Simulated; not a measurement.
# GaAs: a trial structure relaxed, part 2 of 2

Where does GaAs go from the start given, CuPt (L1_1) type (R-3m, No. 166)?

DFT PBE, scalar-relativistic, plane waves, PAW. The steps go on from the part before.

### 4 Relaxing cell and atoms

input.yaml

```yaml
crystal:
  lattice:
    - [1.5540612075, 0.8972376565, 4.6187976766]
    - [-1.5540612075, 0.8972376565, 4.6187976766]
    - [0.0, -1.794475313, 4.6187976766]
  atoms:
    - { symbol: Ga, position: [0.0, 0.0, 0.0] }
    - { symbol: As, position: [0.5, 0.5, 0.5] }
basis:
  ecutwfc: 420
kpoints:
  mp_grid: { grid: [24, 24, 24] }
hamiltonian:
  xc: pbe
scf:
  occupations: { method: gaussian, width: 0.1 }
output:
  forces: true
  stress: true
  eigenvalues: true
  write_density: true
  write_potential: true
  elf: true
  volumetric_format: npy
relax:
  adjacent_minimum: "off"
  f_tol: 0.01
  max_steps: 80
  cell: { stress_tol: 0.05 }
```

Run with:

```
> dft run input.yaml --threads 1 --pin off --max-ram 2560MiB --backend cpu --events-out ev --progress --plain --runs-dir out
```

Log:

```text
Warning: RAYON_NUM_THREADS=1 ignored (pool sized by the plan → 1); use --threads N
basis.fft_grid_basis auto: the FFT boxes are laid along the combinations [[1, -1, 0], [0, 1, 0], [0, -1, 1]] of the cell's own vectors, 3.108, 4.955 and 3.108 Å long. The dense box has 24×36×24 points. Along the cell's own vectors, as sized, it would have 36×36×36, 2.25 times as many. Of the 12 symmetry operations that the crystal satisfies within crystal.symmetry.tolerance (time reversal apart; of a slab, those that keep its plane) the dense box along the cell's own vectors carries 12, and the one as laid loses 8 of those. basis.fft_grid_basis: typed keeps the cell's own vectors: state it where this run's energies or levels are differenced outside the engine with another run's, or held beside a run that keeps those vectors. Those combinations have planes normal to reciprocal vector 3, as the cell's own vectors have. Each planar average written beside output.write_density, output.write_potential has a row for each plane of the box: 24. The volumetric files lie along those combinations, not along the cell's own vectors: a cube or XSF file states them, and fields.json those of NumPy files.
Engine: dft, x86_64-unknown-linux-gnu
Pseudopotentials: kind: paw
Pseudopotential: Ga, paw, valence charge 13, recommended cutoff 420 eV (normal), Ga.paw
Pseudopotential: As, paw, valence charge 15, recommended cutoff 420 eV (normal), As.paw
Functional definition: PBE
  parameter kappa = 0.804
  parameter beta = 0.06672455060314922
  exchange = pbe_x(kappa = kappa, mu = beta*pi^2/3)
  correlation = pbe_c(beta = beta)
Crystal: 2 atoms, lattice volume = 38.642 Å³
Basis set: ecut = 420 eV, 741 PW (Γ), FFT grids on a1−a2, a2, −a2+a3, exchange–correlation on 48×72×48 points (8 copies of the dense FFT grid, shifted against one another)
Bands: 18, of which v1, the nominal top of the filled ones, is band 14 counted from 1 (13 counted from 0)
Symmetry: 12 space group operations
Space group: R-3m (ITA 166), of the structure as read, at distance tolerance 3.4e-5 Å
k-points: 1313 of 13824
Non-local potential: Ga, projectors of the file, l = 0: 2, l = 1: 2, l = 2: 3, l = 3: 1
Non-local potential: As, projectors of the file, l = 0: 2, l = 1: 2, l = 2: 3, l = 3: 1
PAW form: soft (Blöchl's): semilocal exchange-correlation on the pseudo side does not see the compensation charge
PAW one-centre angular grid: Ga, 590 points (default); XC on 64 Gauss nodes
PAW one-centre angular grid: As, 590 points (default); XC on 64 Gauss nodes
Initial density: superposition of atomic densities (neutral atoms: chi_scale 0, normalization atom), corrected by the library's trained network
Initial wavefunctions: pseudopotential atomic-orbital guess
Functional: x = pbe(κ = 0.804, μ = 0.2195149727645171), c = pbe(β = 0.06672455060314922)
SCF iter   1: F=—  HF=-8638.674353 eV  |F-HF|=—  |Δ(HF+E_count)|=         —  Δρ=1.23e-3  dr2=4.59e-4  ethr=1.77e-3  ⟨swp⟩=5.1  Hψ=103516  notcnv=0
preconditioner: auto → Kerker (q_TF=auto, 2.586 Å⁻¹)  [metal: Δε(μ)=0.002 eV  Ē_g=14.691 eV  σ=0.100 eV  W_gap=0.01  n_scr=14 (ndim 8)  ℏωp=25.3 eV  f_vac=0.000  D(μ)=1.08/eV (n_scr^D=2)]
SCF iter   2: F=—  HF=-8638.674131 eV  |F-HF|=—  |Δ(HF+E_count)|=   2.22e-4  Δρ=6.92e-4  dr2=2.00e-4  ethr=1.64e-6  ⟨swp⟩=2.0  Hψ=43524  notcnv=0
SCF iter   3: F=—  HF=-8638.674161 eV  |F-HF|=—  |Δ(HF+E_count)|=   3.01e-5  Δρ=4.15e-4  dr2=7.51e-5  ethr=7.14e-7  ⟨swp⟩=2.0  Hψ=29837  notcnv=0  defer=1
SCF iter   4: F=—  HF=-8638.674171 eV  |F-HF|=—  |Δ(HF+E_count)|=   9.55e-6  Δρ=1.16e-4  dr2=4.43e-6  ethr=2.68e-7  ⟨swp⟩=2.0  Hψ=28465  notcnv=0  defer=1
SCF iter   5: F=—  HF=-8638.674168 eV  |F-HF|=—  |Δ(HF+E_count)|=   2.83e-6  Δρ=3.81e-5  dr2=3.83e-7  ethr=1.58e-8  ⟨swp⟩=2.0  Hψ=41149  notcnv=0
SCF iter   6: F=-8638.674168 eV  HF=-8638.674168 eV  |F-HF|=7.48e-8  |Δ(HF+E_count)|=   1.06e-7  Δρ=1.55e-5  dr2=8.45e-8  ethr=3.57e-10  ⟨swp⟩=8.7  Hψ=165889  notcnv=0
SCF 1 converged in 6 iterations: F = -8638.674168 eV  dr2 = 8.45e-8
  Residual-converged pass: ⟨swp⟩=1.0  Hψ=28896  notcnv=0  max |occ|·‖R‖ = 7.1e-9 eV (tolerance 1.0e-8 eV)  dr2=8.45e-8  dr2_onsite=7.74e-8  max |Δocc| = 9.0e-10
relax step   1: F+E_penalty+E_count = -8638.67416810 eV  Δ(F+E_penalty+E_count) = +0.000e0 eV  max|allowed force component| = 4.602e-31 eV/Å  Δτ_max = 0.0000 Å  P = +0.619 GPa  Ω = 38.642 Å³  (6 SCF iters, dr2 threshold 1.00e-7 eV, accepted)
Crystal: 2 atoms, lattice volume = 39.072 Å³
Initial density: handed on by an earlier stage of this run
Initial wavefunctions: those handed on with the density
iter 1 solved again at ethr=2.63e-7 eV; its pass at ethr=3.10e-3 eV (dr2=7.36e-5 eV) is discarded
SCF iter   1: F=—  HF=-8638.677781 eV  |F-HF|=—  |Δ(HF+E_count)|=         —  Δρ=4.44e-4  dr2=6.92e-5  ethr=2.63e-7  ⟨swp⟩=2.9  Hψ=142888  notcnv=0
preconditioner: auto → Kerker (q_TF=auto, 2.581 Å⁻¹)  [metal: Δε(μ)=0.003 eV  Ē_g=14.634 eV  σ=0.100 eV  W_gap=0.02  n_scr=14 (ndim 8)  ℏωp=25.2 eV  f_vac=0.000  D(μ)=1.00/eV (n_scr^D=2)]
SCF iter   2: F=—  HF=-8638.677775 eV  |F-HF|=—  |Δ(HF+E_count)|=   6.05e-6  Δρ=2.81e-4  dr2=3.12e-5  ethr=2.47e-7  ⟨swp⟩=1.0  Hψ=23634  notcnv=0
SCF iter   3: F=—  HF=-8638.677772 eV  |F-HF|=—  |Δ(HF+E_count)|=   2.76e-6  Δρ=4.07e-5  dr2=6.35e-7  ethr=1.12e-7  ⟨swp⟩=2.0  Hψ=27281  notcnv=0
SCF iter   4: F=-8638.677772 eV  HF=-8638.677772 eV  |F-HF|=7.53e-8  |Δ(HF+E_count)|=   1.48e-7  Δρ=1.74e-5  dr2=1.07e-7  ethr=7.14e-10  ⟨swp⟩=8.7  Hψ=174768  notcnv=0
SCF 2 converged in 4 iterations: F = -8638.677772 eV  dr2 = 1.07e-7
  Residual-converged pass: ⟨swp⟩=1.0  Hψ=28887  notcnv=0  max |occ|·‖R‖ = 7.0e-9 eV (tolerance 1.0e-8 eV)  dr2=1.07e-7  dr2_onsite=6.96e-8  max |Δocc| = 7.5e-10
relax step   2: F+E_penalty+E_count = -8638.67777223 eV  Δ(F+E_penalty+E_count) = -3.604e-3 eV  max|allowed force component| = 2.419e-29 eV/Å  Δτ_max = 0.0000 Å  P = -0.126 GPa  Ω = 39.072 Å³  energy of the carried Pulay correction = -1.046e-4 eV  (4 SCF iters, dr2 threshold 2.00e-7 eV, accepted)
Crystal: 2 atoms, lattice volume = 39.404 Å³
Basis set: ecut = 420 eV, 773 PW (Γ), FFT grids on a1−a2, a2, −a2+a3, exchange–correlation on 48×72×48 points (8 copies of the dense FFT grid, shifted against one another)
iter 1 solved again at ethr=1.73e-5 eV; its pass at ethr=3.10e-3 eV (dr2=4.83e-3 eV) is discarded
SCF iter   1: F=—  HF=-8638.685423 eV  |F-HF|=—  |Δ(HF+E_count)|=         —  Δρ=2.12e-3  dr2=4.80e-3  ethr=1.73e-5  ⟨swp⟩=2.0  Hψ=157893  notcnv=0
preconditioner: auto → Kerker (q_TF=auto, 2.577 Å⁻¹)  [metal: Δε(μ)=0.002 eV  Ē_g=14.605 eV  σ=0.100 eV  W_gap=0.01  n_scr=16 (ndim 8)  ℏωp=25.1 eV  f_vac=0.000  D(μ)=1.09/eV (n_scr^D=2)]
SCF iter   2: F=—  HF=-8638.684840 eV  |F-HF|=—  |Δ(HF+E_count)|=   5.82e-4  Δρ=1.39e-3  dr2=2.09e-3  ethr=1.71e-5  ⟨swp⟩=1.0  Hψ=23634  notcnv=0
SCF iter   3: F=—  HF=-8638.684420 eV  |F-HF|=—  |Δ(HF+E_count)|=   4.20e-4  Δρ=3.75e-4  dr2=4.56e-5  ethr=7.47e-6  ⟨swp⟩=2.2  Hψ=29419  notcnv=0
SCF iter   4: F=—  HF=-8638.684398 eV  |F-HF|=—  |Δ(HF+E_count)|=   2.26e-5  Δρ=1.70e-4  dr2=1.03e-5  ethr=1.63e-7  ⟨swp⟩=2.0  Hψ=40133  notcnv=0
SCF iter   5: F=—  HF=-8638.684397 eV  |F-HF|=—  |Δ(HF+E_count)|=   8.72e-7  Δρ=5.48e-5  dr2=1.31e-6  ethr=3.69e-8  ⟨swp⟩=2.3  Hψ=40719  notcnv=0
SCF iter   6: F=—  HF=-8638.684396 eV  |F-HF|=—  |Δ(HF+E_count)|=   5.65e-7  Δρ=2.35e-5  dr2=2.00e-7  ethr=7.14e-10  ⟨swp⟩=11.0  Hψ=230625  notcnv=0
SCF iter   7: F=-8638.684396 eV  HF=-8638.684396 eV  |F-HF|=6.13e-9  |Δ(HF+E_count)|=   3.29e-8  Δρ=5.79e-6  dr2=1.61e-8  ethr=7.14e-10  ⟨swp⟩=8.4  Hψ=160197  notcnv=0
SCF 3 converged in 7 iterations: F = -8638.684396 eV  dr2 = 1.61e-8
relax step   3: F+E_penalty+E_count = -8638.68439625 eV  Δ(F+E_penalty+E_count) = -6.624e-3 eV  max|allowed force component| = 2.104e-30 eV/Å  Δτ_max = 0.0000 Å  P = -0.793 GPa  Ω = 39.404 Å³  energy of the carried Pulay correction = -2.115e-4 eV  (7 SCF iters, dr2 threshold 2.00e-7 eV, accepted)
[... 12 lines left out ...]
relax step   4: F+E_penalty+E_count = -8638.68729120 eV  Δ(F+E_penalty+E_count) = -2.895e-3 eV  max|allowed force component| = 1.315e-31 eV/Å  Δτ_max = 0.0000 Å  P = -0.224 GPa  Ω = 39.029 Å³  energy of the carried Pulay correction = -1.394e-4 eV  (6 SCF iters, dr2 threshold 2.00e-7 eV, accepted)
[... 10 lines left out ...]
relax step   5: F+E_penalty+E_count = -8638.68718922 eV  Δ(F+E_penalty+E_count) = +1.020e-4 eV  max|allowed force component| = 5.752e-32 eV/Å  Δτ_max = 0.0000 Å  P = +0.225 GPa  Ω = 38.806 Å³  energy of the carried Pulay correction = -1.008e-4 eV  (6 SCF iters, dr2 threshold 2.00e-7 eV, rejected (line search))
[... 14 lines left out ...]
relax step   6: F+E_penalty+E_count = -8638.68752685 eV  Δ(F+E_penalty+E_count) = -2.356e-4 eV  max|allowed force component| = 8.415e-30 eV/Å  Δτ_max = 0.0000 Å  P = +0.008 GPa  Ω = 38.900 Å³  energy of the carried Pulay correction = -1.150e-4 eV  (9 SCF iters, accepted)
[... 11 lines left out ...]
relax step   7: F+E_penalty+E_count = -8638.68798039 eV  Δ(F+E_penalty+E_count) = -4.535e-4 eV  max|allowed force component| = 2.945e-29 eV/Å  Δτ_max = 0.0000 Å  P = +0.035 GPa  Ω = 38.900 Å³  stress off target by 5.33e-2 GPa  SCF on the basis re-selected at this cell (its energy is not comparable with the rows above)  (7 SCF iters)
[... 9 lines left out ...]
relax step   8: F+E_penalty+E_count = -8638.68798200 eV  Δ(F+E_penalty+E_count) = -1.610e-6 eV  max|allowed force component| = 4.207e-30 eV/Å  Δτ_max = 0.0000 Å  P = -0.006 GPa  Ω = 38.934 Å³  energy of the carried Pulay correction = -7.586e-6 eV  (4 SCF iters, dr2 threshold 7.09e-9 eV, accepted)
iter 1 solved again at ethr=5.55e-8 eV; its pass at ethr=3.10e-3 eV (dr2=1.55e-5 eV) is discarded
SCF iter   1: F=—  HF=-8638.687988 eV  |F-HF|=—  |Δ(HF+E_count)|=         —  Δρ=2.10e-6  dr2=1.22e-9  ethr=5.55e-8  ⟨swp⟩=2.9  Hψ=160386  notcnv=0
eigensolver tolerance schedule: the retry pair's looser diagonalisation over-reported the residual by 12714.80 of it (diagonalisation noise at 0.29 of the residual, at the tolerance the schedule requests for it); recorded, not acted on — ethr = c·dr2/N_el stays at c = 1.0e-1
SCF iter   2: F=—  HF=-8638.687990 eV  |F-HF|=—  |Δ(HF+E_count)|=   2.11e-6  Δρ=1.67e-6  dr2=7.28e-10  ethr=4.36e-12  ⟨swp⟩=2.8  Hψ=46859  notcnv=0
SCF iter   3: F=—  HF=-8638.687990 eV  |F-HF|=—  |Δ(HF+E_count)|=  9.09e-12  Δρ=8.87e-7  dr2=2.61e-10  ethr=2.60e-12  ⟨swp⟩=2.0  Hψ=29762  notcnv=0
SCF iter   4: F=—  HF=-8638.687990 eV  |F-HF|=—  |Δ(HF+E_count)|=  3.64e-12  Δρ=2.68e-7  dr2=4.55e-11  ethr=1.00e-12  ⟨swp⟩=2.7  Hψ=42246  notcnv=0
SCF iter   5: F=-8638.687990 eV  HF=-8638.687990 eV  |F-HF|=3.64e-12  |Δ(HF+E_count)|=  2.18e-11  Δρ=1.18e-7  dr2=7.61e-12  ethr=1.00e-12  ⟨swp⟩=5.1  Hψ=102536  notcnv=0
SCF 9 converged in 5 iterations: F = -8638.687990 eV  dr2 = 7.61e-12
relax step   9: F+E_penalty+E_count = -8638.68798971 eV  Δ(F+E_penalty+E_count) = -7.717e-6 eV  max|allowed force component| = 8.415e-30 eV/Å  Δτ_max = 0.0000 Å  P = -0.007 GPa  Ω = 38.934 Å³  stress off target by 1.17e-2 GPa  SCF on the basis re-selected at this cell (its energy is not comparable with the rows above)  (5 SCF iters)
basis re-selected at this cell: Δ(F+E_penalty+E_count) = -7.717e-6 eV, ΔP = -0.000 GPa vs the last step (what re-selecting the basis moved, of the pressure what is left beyond the Pulay correction that the steps carried, after the strain that the cell walked since its last selection, with what the two solves' SCF thresholds leave and, on support functions, any second-order correction that the steps lacked; it is no measure of the basis error at this ecutwfc). This SCF's stress stands 1.17e-2 GPa from its target on what of the cell is left free (relax.cell.stress_tol is 5.00e-2 GPa) and its largest allowed force component is 8.41e-30 eV/Å (relax.f_tol is 1.00e-2 eV/Å): within both
SCF converged after 5 iterations
Free energy (F): -8638.687990 eV
Harris-Foulkes:  -8638.687990 eV  (|F-HF|=3.64e-12)
Internal energy: -8638.682426 eV  (E = F + TS)
E sigma→0 (E₀):  -8638.685208 eV
Entropy (-TS):   -0.005564 eV (-2.782 meV/atom)
Fermi energy:    10.755055 eV
--- Per-component energies (eV) ---
  E_band       = -252.417816
  E_kinetic    = 216.058913
  E_local      = -3293.738999  (includes V_loc(G=0)·N_el)
  E_nonlocal   = -249.051054
  E_hartree    = 1691.280502
  E_xc         = -148.505975
  E_vxc        = -137.116340  (∫ρ·V_xc dr)
  E_paw        = -3819.163980  (= ΣΔE_a)
  E_vpaw       = -171.131248  (= ΣTr[D̂ρ^β])
  E_aug_tail   = -0.000098  (compensation charges beyond the density's cutoff)
  E_ewald      = -3035.561735
  E_smearing   = -0.005564  (= −TS)
  E_closure    = 0.000000  (closes the sum)
  Σ components = -8638.687990   (vs F -8638.687990, Δ=0.00e0)
--- Forces (eV/Å), atoms counted from 1 ---
  atom   1  Ga    -0.00000000     0.00000000     0.00000000
  atom   2  As     0.00000000     0.00000000    -0.00000000
  max |Σ_I F_I| component: 8.41e-30 eV/Å
--- Stress (GPa, compression-positive) ---
       -0.011681      -0.000000       0.000000
       -0.000000      -0.011681       0.000000
        0.000000       0.000000       0.002888
  P = ⅓ Tr σ = -0.0068 GPa (-0.068 kbar)
--- Band table (eV; the first three rows and the last of 1313) ---
  k-point 0: bands = ["-25.4078", "-25.4078", "-25.3758", "-25.3641", "-25.3641", "-4.2285", "-4.1319", "-4.1319", "-4.0152", "-4.0152", "-3.0171", "3.5070", "5.2720", "15.6830", "15.6830", "18.9909", "21.8182", "21.8182"]
  k-point 1: bands = ["-25.4078", "-25.4072", "-25.3754", "-25.3643", "-25.3642", "-4.2252", "-4.1329", "-4.1286", "-4.0178", "-4.0157", "-2.9811", "3.5300", "5.3263", "15.3706", "15.6028", "18.9412", "21.3322", "21.5950"]
  k-point 2: bands = ["-25.4080", "-25.4055", "-25.3745", "-25.3651", "-25.3643", "-4.2157", "-4.1357", "-4.1189", "-4.0255", "-4.0172", "-2.8729", "3.6005", "5.4873", "14.5679", "15.3817", "18.7600", "20.3305", "21.0721"]
  k-point 1312: bands = ["-25.4078", "-25.4078", "-25.3757", "-25.3641", "-25.3641", "-4.1908", "-4.1321", "-4.1321", "-4.0154", "-4.0154", "-2.6720", "1.0502", "11.0173", "12.3008", "15.7222", "15.7222", "20.8543", "20.8543"]
--- Relaxed structure (7 steps of the walk, 6 accepted, 2 SCFs on fresh bases) ---
  F+E_penalty+E_count = -8638.68798971 eV   max|allowed force component| = 8.415e-30 eV/Å   (the final SCF, on the basis selected at the relaxed cell)
  cell:  # Å, volume = 38.9342 Å³
    - [1.496880263203726, 0.8642242229053089, 5.016103524866889]
    - [-1.496880263203726, 0.8642242229053089, 5.016103524866889]
    - [-1.1857761501429815e-33, -1.7284484458106177, 5.016103524866889]
  atoms:
    - { symbol: Ga, position: [-3.889995768632887e-34, -3.889995768632887e-34, -5.589316487365305e-34] }
    - { symbol: As, position: [0.5, 0.5, 0.5] }
```

It took 4.2 min on 1 thread of Intel Xeon 6975P-C (Granite Rapids), shared host; peak memory 1.1 GiB.

Step by step:

```
step  E - E(step 1) (eV/cell)  largest force component (eV/Å)  pressure (GPa)  volume (Å³)
   1                   0.0000                          0.0000            0.62        38.64
   2                  -0.0036                          0.0000           -0.13        39.07
   3                  -0.0102                          0.0000           -0.79        39.40
   4                  -0.0131                          0.0000           -0.22        39.03
   5                  -0.0130                          0.0000            0.22        38.81
   6                  -0.0134                          0.0000            0.01        38.90
   7                  -0.0138                          0.0000            0.04        38.90
   8                  -0.0138                          0.0000           -0.01        38.93
   9                  -0.0138                          0.0000           -0.01        38.93
```

Step 1 is the start. Steps 7, 9 each repeat the geometry before them on a plane-wave basis chosen anew, so the energy can jump there without any move. Step 5 was tried and not accepted.

Lengths and angles in the start's conventional setting:

|  | before | after | change |
| --- | --- | --- | --- |
| a (Å) | 3.108 | 2.994 | -3.7 % |
| b (Å) | 3.108 | 2.994 | -3.7 % |
| c (Å) | 13.856 | 15.048 | +8.6 % |
| volume (Å³/atom) | 19.32 | 19.47 | +0.8 % |
| shortest distance (Å) | 2.925 | 2.994 | +2.4 % |
| space group (0.01 Å) | R-3m | R-3m | same |

Forces and stress were held to the start's 12 operations: a distortion of lower symmetry was not tested.

Axes a, b and c in the maps are those of this run's conventional cell (a, b, c = 2.994, 2.994, 15.048 Å).

Density in a lattice plane of the grid's cell (edges 2.99 and 15.05 Å, at 0.000 of the third edge), which holds Ga and As.

Ten even steps from ' ' (0.07 e/Å³) to '@' (52.06 e/Å³):
```
            
            
            
            
            
            
            
            
            
**..      ..
            
            
            
            
            
            
            
            
            
@@..      ..
```
Columns run along the first of these edges and rows up along the second, over one cell in 6 and 20 even steps from the bottom left corner. Atoms in the plane (fractional): Ga at (0.00, 0.00), As at (0.00, 0.50).

ELF in the same plane.

Ten even steps from '0' (0.08) to '9' (0.65):
```
333233
224642
258985
148984
002420
133333
343334
543334
996269
558485
996269
543334
343334
133333
002420
148984
258985
224642
333233
703430
```
Columns run along the first of these edges and rows up along the second, over one cell in 6 and 20 even steps from the bottom left corner. Atoms in the plane (fractional): Ga at (0.00, 0.00), As at (0.00, 0.50).

Both are smooth fields of the valence electrons: close to the nuclei they are not physical.

The highest ELF values outside the cores: 0.68 in the shell around As, 0.9 Å from As.

### 5 Results

The summary covers parts 1 to 2. Changes of volume or cell count from the first structure of part 1.

Formation energies count from the elements, computed with the same settings in runs not shown here.

```
                          quantity                                                                        value
               cell (conventional)  a = 2.994 Å, b = 2.994 Å, c = 15.048 Å, α = 90.00°, β = 90.00°, γ = 120.00°
                       space group                                                               R-3m (No. 166)
                            volume                                                                19.47 Å³/atom
                   gap on the mesh                                                                 none (metal)
formation energy from the elements                                                               +0.235 eV/atom
```

In words: The space group stayed R-3m, and from the first guess the volume went from 23.43 to 19.47 Å³/atom. The formation energy of +0.24 eV/atom is positive, so the elements lie lower than this structure; another structure of the compound can lie lower.
